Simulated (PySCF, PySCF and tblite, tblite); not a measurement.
**2-acetyl-1-fluorobenzene (C₈H₇FO): conformers and averaged spectra**

Aim: find the conformers of 2-acetyl-1-fluorobenzene (C₈H₇FO) (`CC(=O)c1ccccc1F`), weigh them, and average their properties.

Computed with tblite 0.8.0 (tight binding) and PySCF 2.14.0 (DFT, with response routines of our own); each step states its level. Atoms count from 0 throughout.

## 1. The starting structure

17 atoms, charge 0, multiplicity 1; geometry from: MMFF94s geometry.

Bonds of the start (Å): C0–C1 1.52, C0–H10 1.08, C0–H11 1.09, C0–H12 1.10, C1–C3 1.49, C1–O2 1.22, C3–C4 1.39, C3–C8 1.41, C4–C5 1.40, C4–H13 1.10, C5–C6 1.39, C5–H14 1.09, C6–C7 1.40, C6–H15 1.09, C7–C8 1.39, C7–H16 1.09, C8–F9 1.33.

## 2. GFN2-xTB relaxation, conformer 1

The job: settings as JSON, then the geometry in Å.

```
{"job": {"xc": "GFN2-xTB", "basis": "xTB", "kind": "relax"}, "charge": 0, "multiplicity": 1}
C      2.703800    -0.368500     0.174400
C      1.648200     0.542800    -0.437300
O      1.990100     1.501800    -1.111600
C      0.206300     0.272500    -0.202200
C     -0.736000     1.128800    -0.765100
C     -2.109000     0.919400    -0.587600
C     -2.545100    -0.153100     0.178500
C     -1.611800    -1.015900     0.765000
C     -0.247100    -0.811200     0.572800
F      0.590200    -1.671300     1.155500
H      3.686200    -0.005900    -0.108900
H      2.582600    -1.385200    -0.209700
H      2.624600    -0.345300     1.276100
H     -0.401500     1.975500    -1.377600
H     -2.826400     1.607000    -1.037200
H     -3.613400    -0.319500     0.341000
H     -1.948700    -1.859800     1.364100
```

On the command line:

```bash
$ OMP_NUM_THREADS=1 python ens_run.py task.json out
```

One launch serves the whole session.

The log of the run:

```text
step      E/eV     max force
  0    -801.96847    1.229
  1    -802.00756    0.859
  2    -802.02413    0.395
  3    -802.03428    0.261
  4    -802.03964    0.154
  5    -802.04160    0.115
  6    -802.04345    0.141
  7    -802.04500    0.115
  8    -802.04632    0.081
  9    -802.04712    0.074
 10    -802.04783    0.070
 11    -802.04861    0.076
 12    -802.04927    0.047
 13    -802.04957    0.038
 14    -802.04957    0.038
 15    -802.04965    0.032
 16    -802.04975    0.020
 17    -802.04978    0.018
 18    -802.04982    0.014
 19    -802.04985    0.018
 20    -802.04988    0.015
 21    -802.04990    0.012
 22    -802.04991    0.011
 23    -802.04993    0.010
 24    -802.04995    0.011
 25    -802.04997    0.014
 26    -802.04999    0.012
 27    -802.05000    0.009
 28    -802.05001    0.008
 29    -802.05002    0.006
 30    -802.05002    0.003
```

Relaxing gained 0.082 eV and moved the atoms by 0.03 Å on average (rms).

**GFN2-xTB relaxation, conformer 2**

The job: settings as JSON, then the geometry in Å.

```
{"job": {"xc": "GFN2-xTB", "basis": "xTB", "kind": "relax"}, "charge": 0, "multiplicity": 1}
C      2.655900    -0.496300     0.024900
C      1.652000     0.566600    -0.402900
O      2.030100     1.595200    -0.936300
C      0.215700     0.306300    -0.172100
C     -0.306500    -0.997600    -0.282000
C     -1.674100    -1.222700    -0.084100
C     -2.512700    -0.158500     0.246300
C     -1.989300     1.132000     0.378200
C     -0.631200     1.349800     0.166800
F     -0.175700     2.598800     0.330000
H      3.581400    -0.009500     0.312600
H      2.828500    -1.179400    -0.805400
H      2.281200    -1.047900     0.905600
H      0.333700    -1.834400    -0.568700
H     -2.079200    -2.217400    -0.182300
H     -3.577300    -0.337300     0.422100
H     -2.639500     1.964600     0.637500
```

The log of the run:

```text
step      E/eV     max force
  0    -801.85921    1.312
  1    -801.89939    1.192
  2    -801.91829    0.315
  3    -801.92655    0.259
  4    -801.93096    0.115
  5    -801.93207    0.076
  6    -801.93259    0.053
  7    -801.93301    0.051
  8    -801.93333    0.041
  9    -801.93352    0.035
 10    -801.93352    0.035
 11    -801.93361    0.033
 12    -801.93389    0.051
 13    -801.93401    0.043
 14    -801.93422    0.072
 15    -801.93458    0.076
 16    -801.93484    0.050
 17    -801.93520    0.055
 18    -801.93552    0.055
 19    -801.93581    0.058
 20    -801.93597    0.037
 21    -801.93606    0.022
 22    -801.93612    0.023
 23    -801.93620    0.026
 24    -801.93631    0.032
 25    -801.93644    0.033
 26    -801.93656    0.031
 27    -801.93666    0.025
 28    -801.93675    0.024
 29    -801.93684    0.025
 30    -801.93694    0.023
 31    -801.93706    0.031
 32    -801.93720    0.034
 33    -801.93737    0.034
 34    -801.93758    0.033
 35    -801.93779    0.038
 36    -801.93798    0.037
 37    -801.93814    0.032
 38    -801.93829    0.031
 39    -801.93842    0.026
 40    -801.93855    0.030
 41    -801.93872    0.038
 42    -801.93889    0.037
 43    -801.93903    0.025
 44    -801.93911    0.023
 45    -801.93917    0.022
 46    -801.93924    0.024
 47    -801.93930    0.020
 48    -801.93934    0.020
 49    -801.93937    0.011
 50    -801.93941    0.016
 51    -801.93943    0.021
 52    -801.93948    0.019
 53    -801.93951    0.014
 54    -801.93953    0.011
 55    -801.93954    0.012
 56    -801.93956    0.011
 57    -801.93958    0.012
 58    -801.93960    0.012
 59    -801.93962    0.010
 60    -801.93964    0.011
 61    -801.93966    0.011
 62    -801.93968    0.011
 63    -801.93970    0.013
 64    -801.93973    0.013
 65    -801.93975    0.011
 66    -801.93977    0.009
 67    -801.93979    0.010
 68    -801.93981    0.009
 69    -801.93982    0.009
 70    -801.93983    0.007
 71    -801.93983    0.007
 72    -801.93984    0.006
 73    -801.93985    0.005
 74    -801.93985    0.004
```

The energy fell by 0.081 eV, and the atoms moved 0.09 Å (root mean square).

## 3. Shieldings, conformer 1: CAM-B3LYP/pcSseg-1 in methanol

The job: settings as JSON, then the geometry in Å.

```
{"job": {"xc": "CAM-B3LYP", "basis": "pcSseg-1", "solvent": "methanol", "kind": "nmr", "pop": true}, "charge": 0, "multiplicity": 1}
C      2.694918    -0.340126     0.157482
C      1.655008     0.560775    -0.444612
O      1.954979     1.515963    -1.125020
C      0.217412     0.249998    -0.183133
C     -0.728572     1.106195    -0.755071
C     -2.083395     0.916171    -0.579764
C     -2.536984    -0.149313     0.182459
C     -1.628509    -1.015644     0.762165
C     -0.272318    -0.811455     0.576889
F      0.558777    -1.692948     1.169727
H      3.682603     0.017181    -0.123023
H      2.562097    -1.360117    -0.197140
H      2.604969    -0.348898     1.241725
H     -0.354189     1.929913    -1.344583
H     -2.787353     1.595479    -1.034987
H     -3.594613    -0.307824     0.326771
H     -1.951828    -1.853320     1.360205
```

The log of the run:

```text
coarse grid: 15200 points
cycle   1  E = -483.6023171410  dE =  2.121e+00  |g| = 9.432e-01  |ddm| = 4.082e+00
cycle   2  E = -483.4014342986  dE =  2.009e-01  |g| = 1.457e+00  |ddm| = 2.743e+00
cycle   3  E = -483.7728161732  dE = -3.714e-01  |g| = 1.104e-01  |ddm| = 1.891e+00
cycle   4  E = -483.7748594703  dE = -2.043e-03  |g| = 6.069e-02  |ddm| = 1.261e-01
cycle   5  E = -483.7755306731  dE = -6.712e-04  |g| = 1.374e-02  |ddm| = 6.313e-02
cycle   6  E = -483.7755677625  dE = -3.709e-05  |g| = 4.903e-03  |ddm| = 1.661e-02
cycle   7  E = -483.7755733365  dE = -5.574e-06  |g| = 1.131e-03  |ddm| = 7.462e-03
final grid: 150080 points
cycle   8  E = -483.8733541307  dE = -3.734e-05  |g| = 5.080e-03  |ddm| = 3.315e-02
cycle   9  E = -483.8733530245  dE =  1.106e-06  |g| = 6.139e-03  |ddm| = 1.008e-02
cycle  10  E = -483.8733594584  dE = -6.434e-06  |g| = 8.099e-04  |ddm| = 5.609e-03
cycle  11  E = -483.8733595687  dE = -1.103e-07  |g| = 2.534e-04  |ddm| = 8.198e-04
cycle  12  E = -483.8733595802  dE = -1.154e-08  |g| = 1.147e-04  |ddm| = 4.134e-04
cycle  13  E = -483.8733595830  dE = -2.750e-09  |g| = 2.149e-05  |ddm| = 1.121e-04
cycle  14  E = -483.8733595832  dE = -2.063e-10  |g| = 9.383e-06  |ddm| = 5.080e-05
converged SCF energy = -483.8733595832

GIAO shielding tensors (ppm)
atom      isotropic    diamagn.    paramagn.     s11        s22        s33       span
  0 C      149.274     250.650    -101.376    131.167    132.933    183.721     52.553
  1 C      -22.602     244.162    -266.764   -115.753    -52.953    100.901    216.654
  2 O     -259.604     404.194    -663.798   -782.258   -342.842    346.288   1128.546
  3 C       54.042     267.878    -213.836    -12.414     19.325    155.216    167.630
  4 C       43.533     250.698    -207.165    -65.611     16.690    179.519    245.130
  5 C       51.245     254.344    -203.099    -60.512     35.160    179.086    239.598
  6 C       37.429     254.816    -217.387    -78.282     17.141    173.428    251.710
  7 C       58.152     256.498    -198.346    -33.116     43.272    164.300    197.416
  8 C        6.705     247.986    -241.281    -74.036     15.409     78.743    152.779
  9 F      291.466     479.127    -187.661    223.392    263.629    387.378    163.986
 10 H       29.344      26.913       2.431     25.217     28.176     34.639      9.421
 11 H       28.681      29.930      -1.249     24.625     29.813     31.604      6.979
 12 H       28.686      29.934      -1.248     24.634     29.813     31.611      6.977
 13 H       23.143      33.302     -10.159     18.532     23.437     27.461      8.930
 14 H       23.990      29.965      -5.974     20.377     24.817     26.777      6.400
 15 H       23.611      29.228      -5.618     20.397     23.860     26.576      6.180
 16 H       24.024      30.177      -6.153     20.332     24.159     27.580      7.248
```

Run time: 46 s. Hardware: 1 thread of Arm Neoverse V1, shared host; peak memory 1.1 GiB.

In short: HOMO -8.75 eV, LUMO -0.65 eV; dipole 3.81 D.

## 4. Shieldings, conformer 2: CAM-B3LYP/pcSseg-1 in methanol

The job: settings as JSON, then the geometry in Å.

```
{"job": {"xc": "CAM-B3LYP", "basis": "pcSseg-1", "solvent": "methanol", "kind": "nmr", "pop": false}, "charge": 0, "multiplicity": 1}
C      2.625748    -0.487678     0.053263
C      1.674864     0.591820    -0.405919
O      2.051984     1.605151    -0.937483
C      0.228560     0.307554    -0.165041
C     -0.303508    -0.973646    -0.299795
C     -1.652022    -1.209362    -0.109901
C     -2.500364    -0.169643     0.236950
C     -1.998282     1.109545     0.390016
C     -0.649452     1.335913     0.178310
F     -0.185118     2.580868     0.357160
H      3.627168    -0.072994     0.132940
H      2.644638    -1.283342    -0.689800
H      2.313482    -0.907094     1.005838
H      0.344300    -1.789950    -0.578699
H     -2.043486    -2.207679    -0.232066
H     -3.552564    -0.354584     0.389142
H     -2.632945     1.937149     0.665178
```

The log of the run:

```text
coarse grid: 15200 points
cycle   1  E = -483.6014455693  dE =  2.124e+00  |g| = 9.374e-01  |ddm| = 4.084e+00
cycle   2  E = -483.4168295722  dE =  1.846e-01  |g| = 1.427e+00  |ddm| = 2.294e+00
cycle   3  E = -483.7695963819  dE = -3.528e-01  |g| = 1.107e-01  |ddm| = 1.508e+00
cycle   4  E = -483.7716331279  dE = -2.037e-03  |g| = 6.126e-02  |ddm| = 1.211e-01
cycle   5  E = -483.7723481983  dE = -7.151e-04  |g| = 1.337e-02  |ddm| = 5.930e-02
cycle   6  E = -483.7723841165  dE = -3.592e-05  |g| = 4.790e-03  |ddm| = 1.587e-02
cycle   7  E = -483.7723892197  dE = -5.103e-06  |g| = 1.164e-03  |ddm| = 6.751e-03
final grid: 150080 points
cycle   8  E = -483.8692917091  dE = -3.557e-05  |g| = 5.765e-03  |ddm| = 3.424e-02
cycle   9  E = -483.8692891669  dE =  2.542e-06  |g| = 7.330e-03  |ddm| = 1.133e-02
cycle  10  E = -483.8692982204  dE = -9.053e-06  |g| = 8.393e-04  |ddm| = 6.446e-03
cycle  11  E = -483.8692983426  dE = -1.222e-07  |g| = 2.655e-04  |ddm| = 7.426e-04
cycle  12  E = -483.8692983546  dE = -1.195e-08  |g| = 1.069e-04  |ddm| = 3.788e-04
cycle  13  E = -483.8692983569  dE = -2.313e-09  |g| = 2.001e-05  |ddm| = 1.105e-04
cycle  14  E = -483.8692983570  dE = -1.376e-10  |g| = 8.186e-06  |ddm| = 4.278e-05
converged SCF energy = -483.8692983570

GIAO shielding tensors (ppm)
atom      isotropic    diamagn.    paramagn.     s11        s22        s33       span
  0 C      151.629     252.726    -101.097    130.798    136.729    187.359     56.561
  1 C      -28.257     243.790    -272.047   -115.772    -63.321     94.320    210.091
  2 O     -306.098     400.933    -707.030   -889.215   -376.346    347.268   1236.482
  3 C       47.483     270.550    -223.066    -19.535     13.310    148.675    168.210
  4 C       44.764     252.157    -207.393    -59.045     20.126    173.212    232.257
  5 C       51.791     253.594    -201.803    -60.443     35.988    179.827    240.271
  6 C       40.299     255.180    -214.881    -74.160     19.404    175.652    249.812
  7 C       58.519     257.693    -199.174    -32.421     42.060    165.917    198.338
  8 C       11.033     246.597    -235.564    -74.572     25.319     82.354    156.926
  9 F      307.520     477.551    -170.031    219.265    297.107    406.187    186.922
 10 H       29.473      27.564       1.909     25.935     27.927     34.556      8.621
 11 H       28.525      29.331      -0.806     24.535     28.577     32.463      7.928
 12 H       29.015      30.947      -1.932     25.821     29.712     31.512      5.691
 13 H       23.622      33.537      -9.915     20.011     22.848     28.006      7.995
 14 H       24.058      30.536      -6.477     20.693     24.691     26.791      6.098
 15 H       23.720      29.357      -5.637     20.536     24.199     26.424      5.887
 16 H       24.100      29.602      -5.502     20.581     24.367     27.351      6.770
```

Run time: 43 s. Hardware: 1 thread of Arm Neoverse V1, shared host; peak memory 1.2 GiB.

This run: HOMO -8.66 eV, LUMO -0.42 eV; dipole 5.74 D.

## 5. The ensemble: properties at CAM-B3LYP/pcSseg-1 in methanol

The job: settings as JSON, then the geometry in Å.

```
{"job": {"study": "conf", "smiles": "CC(=O)c1ccccc1F", "search": {"seed": 9224, "n_embed": 60, "ff_keep": 14, "window": 3.0, "nmax": 10, "temps": [200, 250, 298.15, 350, 400], "t_ref": 298.15, "order": 0.001}, "level": {"nmr": {"xc": "CAM-B3LYP", "basis": "pcSseg-1", "solvent": "methanol"}}, "kind": "conf"}, "charge": 0, "multiplicity": 1}
C      2.694918    -0.340126     0.157482
C      1.655008     0.560775    -0.444612
O      1.954979     1.515963    -1.125020
C      0.217412     0.249998    -0.183133
C     -0.728572     1.106195    -0.755071
C     -2.083395     0.916171    -0.579764
C     -2.536984    -0.149313     0.182459
C     -1.628509    -1.015644     0.762165
C     -0.272318    -0.811455     0.576889
F      0.558777    -1.692948     1.169727
H      3.682603     0.017181    -0.123023
H      2.562097    -1.360117    -0.197140
H      2.604969    -0.348898     1.241725
H     -0.354189     1.929913    -1.344583
H     -2.787353     1.595479    -1.034987
H     -3.594613    -0.307824     0.326771
H     -1.951828    -1.853320     1.360205
```

The log of the run:

```text
conformer  sym    E(xTB)   E(DFT)   G(298.15 K)  weight  dipole/D
    1     Cs      0.000    0.000    0.000   0.9501    3.813
    2     C1      2.541    2.528    1.745   0.0499    5.741

mean shielding (ppm) by class
class atoms           200 K      250 K   298.15 K      350 K      400 K
  0 C  0            149.291     149.33    149.391    149.478    149.572
  1 C  1            -22.643    -22.736    -22.884    -23.092    -23.318
  2 O  2           -259.945   -260.709   -261.925   -263.634    -265.49
  3 C  3             53.994     53.886     53.715     53.474     53.212
  4 C  4             43.542     43.562     43.594     43.639     43.689
  5 C  5             51.249     51.257     51.272     51.292     51.314
  6 C  6              37.45     37.497     37.572     37.678     37.792
  7 C  7             58.155     58.161      58.17     58.184     58.198
  8 C  8              6.737      6.808      6.921       7.08      7.253
  9 F  9            291.584    291.848    292.268    292.858    293.498
 10 H  10,11,12      28.904     28.906     28.909     28.912     28.916
 11 H  13            23.147     23.155     23.167     23.185     23.204
 12 H  14            23.991     23.992     23.994     23.996     23.999
 13 H  15            23.612     23.614     23.616      23.62     23.625
 14 H  16            24.024     24.026     24.028      24.03     24.034
```

The search (ETKDG and KDG, MMFF94s, GFN2-xTB) embedded 60 structures, kept 2 distinct ones after the force field and 2 after xTB; 2 were carried on (window 3.0 kcal/mol at the search's own energies). Energies: CAM-B3LYP/pcSseg-1 in methanol with D3(BJ).

Conformer by conformer (298 K):

```csv
no.,group,mirror pair,ΔE xTB,ΔE DFT,ΔG,weight (%),μ (D),O2–C1–C3–C4 (°),"A, B, C (GHz)"
1,Cs,no,0.00,0.00,0.00,95.0,3.81,0,"2.23, 1.22, 0.79"
2,C1,yes,2.54,2.53,1.75,5.0,5.74,142,"2.23, 1.19, 0.82"
```

Energies in kcal/mol. ΔG holds xTB vibrations and rotation, symmetry numbers and mirror pairs.

Weights (%) by temperature:

```csv
no.,200 K,250 K,298 K,350 K,400 K
1,99.3,97.6,95.0,91.3,87.3
2,0.7,2.4,5.0,8.7,12.7
```

Other ways of weighting, at the same temperature:

```csv
scheme,1,2,mean μ (D)
DFT free energy,95,5,3.91
"DFT energy, symmetry counted",97,3,3.87
DFT energy alone,99,1,3.84
"xTB energy, symmetry counted",97,3,3.87
xTB free energy,95,5,3.91
lowest conformer only,100,0,3.81
equal weights,50,50,4.78
conformers found from three starts alone,100,0,3.81
```

Shifts against references run at the same level (¹³C TMS 186.0, ¹H TMS 31.76 ppm of shielding), by class of atoms, at 298 K:

```csv
atoms,environment,no. 1,no. 2,average
C1,ketone carbonyl carbon,208.6,214.3,208.9
C8,aromatic carbon bearing fluorine,179.3,175.0,179.1
C6,aromatic CH,148.6,145.7,148.4
C4,aromatic CH,142.5,141.2,142.4
C5,aromatic CH,134.8,134.2,134.7
C3,substituted aromatic carbon,132.0,138.5,132.3
C7,aromatic CH,127.8,127.5,127.8
C0,methyl carbon α to a carbonyl,36.7,34.4,36.6
H13,hydrogen on an aromatic CH,8.61,8.13,8.59
H15,hydrogen on an aromatic CH,8.14,8.04,8.14
H14,hydrogen on an aromatic CH,7.77,7.70,7.76
H16,hydrogen on an aromatic CH,7.73,7.66,7.73
"H10, H11, H12",hydrogen on a methyl carbon α to a carbonyl,2.85,2.75,2.85
O2,ketone oxygen,-259.6 (σ),-306.1 (σ),-261.9 (σ)
F9,aryl fluorine,291.5 (σ),307.5 (σ),292.3 (σ)
```

Effective distances for nuclear Overhauser effects, ⟨r⁻⁶⟩^(−1/6) over all pairs of two classes (Å): H13···H14 2.47; H14···H15 2.48; H15···H16 2.48; H10···H13 3.98.

## 6. Results

| quantity | value |
| --- | --- |
| conformers | 2; the first in weight is no. 1 (Cs), 95 % at 298 K |
| root-mean-square dipole | 3.93 D |
| averaged ¹³C shifts (CAM-B3LYP/pcSseg-1 in methanol) | 208.9, 179.1, 148.4, 142.4, 134.7, 132.3, 127.8, 36.6 ppm |
| averaged ¹H shifts (CAM-B3LYP/pcSseg-1 in methanol) | 8.59, 8.14, 7.76, 7.73, 2.85 ppm |

What this shows: At 298 K conformer 1 holds 95 % of the ensemble (99 % at 200 K, 87 % at 400 K).
